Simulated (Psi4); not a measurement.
# BF3 (SMILES FB(F)F): a chain of runs

We compute a structure relaxation (BLYP/6-31G*), then vibrational wavenumbers of BF3. Input form: an ASE script.

Program for the calculation: Psi4 1.11.

## Step 1: The structure to begin with

The species is BF3 (4 atoms), typed as a singlet with charge 0. SMILES: `FB(F)F`. Geometry: a GFN2-xTB relaxation, a rough one for these elements and not checked as a minimum. The run starts from this shape.

Bond lengths: B1–F2 1.301 Å, B1–F3 1.301 Å, B1–F4 1.301 Å. Angles: F2–B1–F3 120.0°, F2–B1–F4 120.0°, F3–B1–F4 120.0°.

## Step 2: A structure relaxation at BLYP/6-31G(d) (density fitting, Cartesian functions) (run 1)

Contents of bf3_ase.py:

```python
import numpy as np
from ase.calculators.psi4 import Psi4
from ase import Atoms
from ase.optimize import FIRE

mol = Atoms(['B', 'F', 'F', 'F'], positions=[
    [0.000110, 0.000040, -0.000210],
    [1.300290, -0.027650, 0.013460],
    [-0.626240, 1.139760, -0.017260],
    [-0.674160, -1.112140, 0.004010],
])
calc = Psi4(atoms=mol, method='blyp', basis='6-31G*', memory='1600MB', num_threads=1, charge=0, multiplicity=1, label='calc')
mol.calc = calc

opt = FIRE(mol)
done = opt.run(fmax=0.05, steps=60)
print('converged:', done)
for s, p in zip(mol.symbols, mol.positions):
    print(f'{s:2s} {p[0]:12.6f} {p[1]:12.6f} {p[2]:12.6f}')
```

Command:

```sh
$ python bf3_ase.py
```

calc.dat:

```text
gradient() will perform analytic gradient computation.

   => Loading Basis Set <=

    Name: 6-31G*
    Role: ORBITAL
    Keyword: BASIS

         ---------------------------------------------------------
                                   SCF
                              RKS Reference
                        1 Threads,   1525 MiB Core
         ---------------------------------------------------------

  ==> Geometry <==

    Molecular point group: c1
    Full point group: C1

    Geometry (in Angstrom), charge = 0, multiplicity = 1:

[... 143 lines left out ...]
   @DF-RKS iter   1:  -324.42398321767774   -3.13067e-01   9.20914e-03 ADIIS/DIIS
[... 3 lines left out ...]
   @DF-RKS iter   5:  -324.51354293868548   -5.88379e-06   1.26828e-05 DIIS
[... 3 lines left out ...]
  Energy and wave function converged.
[... 37 lines left out ...]
    One-Electron Energy =                -669.0941602907303150
[... 3 lines left out ...]
    VV10 Nonlocal Energy =                  0.0000000000000000
[... 17 lines left out ...]
 Dipole Z            :         -0.0001341            0.0000241           -0.0001101
[... 80 lines left out ...]
    1.0000     XC_GGA_C_LYP

   => LibXC Density Thresholds  <==

    XC_GGA_C_LYP:  1.00E-14
    XC_GGA_X_B88:  1.00E-15

   => Molecular Quadrature <=

    Radial Scheme          =       TREUTLER
    Pruning Scheme         =           NONE
    Nuclear Scheme         =       TREUTLER

    Blocking Scheme        =         OCTREE
    BS radius alpha        =              1
    Pruning alpha          =              1
    Radial Points          =             75
    Spherical Points       =            302
    Total Points           =          86756
    Total Blocks           =            717
    Max Points             =            256
    Max Functions          =             59
    Weights Tolerance      =       1.00E-15

  -Total Gradient:
     Atom            X                  Y                   Z
    ------   -----------------  -----------------  -----------------
       1       -0.000177345624     0.000065864949    -0.000022338610
       2       -0.000042312588    -0.000076656118     0.000007165698
       3        0.000192005766    -0.000649729818     0.000014329445
       4        0.000044775943     0.000187841120     0.000005468402

	total time  =          1 seconds =       0.02 minutes
```

Standard output:

```text
Step     Time          Energy          fmax
FIRE:    0 19:09:14    -8830.392804        1.666120
FIRE:    1 19:09:16    -8830.450939        0.692695
FIRE:    2 19:09:17    -8830.455755        0.531123
FIRE:    3 19:09:18    -8830.457701        0.473819
FIRE:    4 19:09:19    -8830.460539        0.351345
FIRE:    5 19:09:21    -8830.462306        0.184891
FIRE:    6 19:09:22    -8830.463292        0.034847
converged: True
B     -0.000163     0.000246    -0.000056
F      1.329281    -0.028119     0.013703
F     -0.640173     1.165479    -0.017700
F     -0.689301    -1.136826     0.004042
```

Run time: 9.9 s. Hardware: 1 thread of Intel Xeon 6975P-C (Granite Rapids), shared host; peak memory 0.43 GiB.

The path in brief:

```csv
step,energy from the first frame kept (eV),largest force (eV/Å)
0,0.0000,1.6661
1,-0.0581,0.6927
2,-0.0630,0.5311
3,-0.0649,0.4738
4,-0.0677,0.3513
5,-0.0695,0.1849
6,-0.0705,0.0348
```

After the run. Bond lengths: B1–F2 1.330 Å, B1–F3 1.330 Å, B1–F4 1.330 Å. Angles: F2–B1–F3 120.0°, F2–B1–F4 120.0°, F3–B1–F4 120.0°.

## Step 3: Vibrational wavenumbers at BLYP/6-31G(d) (density fitting, Cartesian functions) (run 2)

Contents of bf3.sdf:

```

     RDKit          3D

  4  3  0  0  0  0  0  0  0  0999 V2000
   -0.0001    0.0001   -0.0000 B   0  0  0  0  0  0  0  0  0  0  0  0
    1.3293   -0.0283    0.0137 F   0  0  0  0  0  0  0  0  0  0  0  0
   -0.6401    1.1653   -0.0177 F   0  0  0  0  0  0  0  0  0  0  0  0
   -0.6892   -1.1370    0.0041 F   0  0  0  0  0  0  0  0  0  0  0  0
  2  1  1  0
  3  1  1  0
  4  1  1  0
M  END
$$$$
```

Contents of run.py:

```python
import numpy as np
from ase.calculators.psi4 import Psi4
from ase.io import read
from ase.vibrations import Vibrations

atoms = read('bf3.sdf')
calc = Psi4(atoms=atoms, method='blyp', basis='6-31G*', memory='1600MB', num_threads=1, charge=0, multiplicity=1, label='calc')
atoms.calc = calc

vib = Vibrations(atoms, delta=0.01)
vib.run()
vib.summary()
```

Command:

```sh
$ python run.py
```

calc.dat:

```text
gradient() will perform analytic gradient computation.

   => Loading Basis Set <=

    Name: 6-31G*
    Role: ORBITAL
    Keyword: BASIS

         ---------------------------------------------------------
                                   SCF
                              RKS Reference
                        1 Threads,   1525 MiB Core
         ---------------------------------------------------------

  ==> Geometry <==

    Molecular point group: c1
    Full point group: C1

    Geometry (in Angstrom), charge = 0, multiplicity = 1:

[... 143 lines left out ...]
   @DF-RKS iter   1:  -324.42400379441403   -3.13058e-01   9.20954e-03 DIIS/ADIIS
[... 3 lines left out ...]
   @DF-RKS iter   5:  -324.51357078267927   -5.88281e-06   1.26772e-05 DIIS
[... 3 lines left out ...]
  Energy and wave function converged.
[... 37 lines left out ...]
    One-Electron Energy =                -669.0948175694231850
[... 3 lines left out ...]
    VV10 Nonlocal Energy =                  0.0000000000000000
[... 17 lines left out ...]
 Dipole Z            :         -0.0062297            0.0011484           -0.0050813
[... 80 lines left out ...]
    1.0000     XC_GGA_C_LYP

   => LibXC Density Thresholds  <==

    XC_GGA_C_LYP:  1.00E-14
    XC_GGA_X_B88:  1.00E-15

   => Molecular Quadrature <=

    Radial Scheme          =       TREUTLER
    Pruning Scheme         =           NONE
    Nuclear Scheme         =       TREUTLER

    Blocking Scheme        =         OCTREE
    BS radius alpha        =              1
    Pruning alpha          =              1
    Radial Points          =             75
    Spherical Points       =            302
    Total Points           =          86794
    Total Blocks           =            729
    Max Points             =            256
    Max Functions          =             59
    Weights Tolerance      =       1.00E-15

  -Total Gradient:
     Atom            X                  Y                   Z
    ------   -----------------  -----------------  -----------------
       1       -0.000145739881     0.000127538616    -0.000974469662
       2       -0.000142015337    -0.000360265515     0.000339483900
       3        0.000198313394    -0.000416319846     0.000330932012
       4        0.000353898099     0.000281464067     0.000311332044

	total time  =          0 seconds =       0.00 minutes
```

The script printed:

```text
---------------------
  #    meV     cm^-1
---------------------
  0   14.1i    113.7i
  1    8.2i     66.0i
  2    2.8i     22.9i
  3    4.8      38.9
  4    8.2      66.1
  5   11.8      94.8
  6   57.6     464.9
  7   58.0     467.5
  8   82.7     666.9
  9  106.4     858.0
 10  179.6    1448.8
 11  179.7    1449.3
---------------------
Zero-point energy: 0.344 eV
```

Run time: 35 s. Hardware: 1 thread of Intel Xeon 6975P-C (Granite Rapids), shared host; peak memory 0.66 GiB.

## Step 4: Outcome

```
                                   quantity          value
run 1, BLYP/6-31G*: total energy at the end  -324.51354 Eh
          run 1, BLYP/6-31G*: dipole moment         0.00 D
            run 1, BLYP/6-31G*: HOMO energy       -9.22 eV
            run 1, BLYP/6-31G*: LUMO energy        0.14 eV
          run 1, BLYP/6-31G*: HOMO–LUMO gap        9.36 eV
           run 2, BLYP/6-31G*: total energy  -324.51357 Eh
```

What this shows: The optimisation (run 1, BLYP/6-31G*) took 6 steps and changed the energy by -0.070 eV.
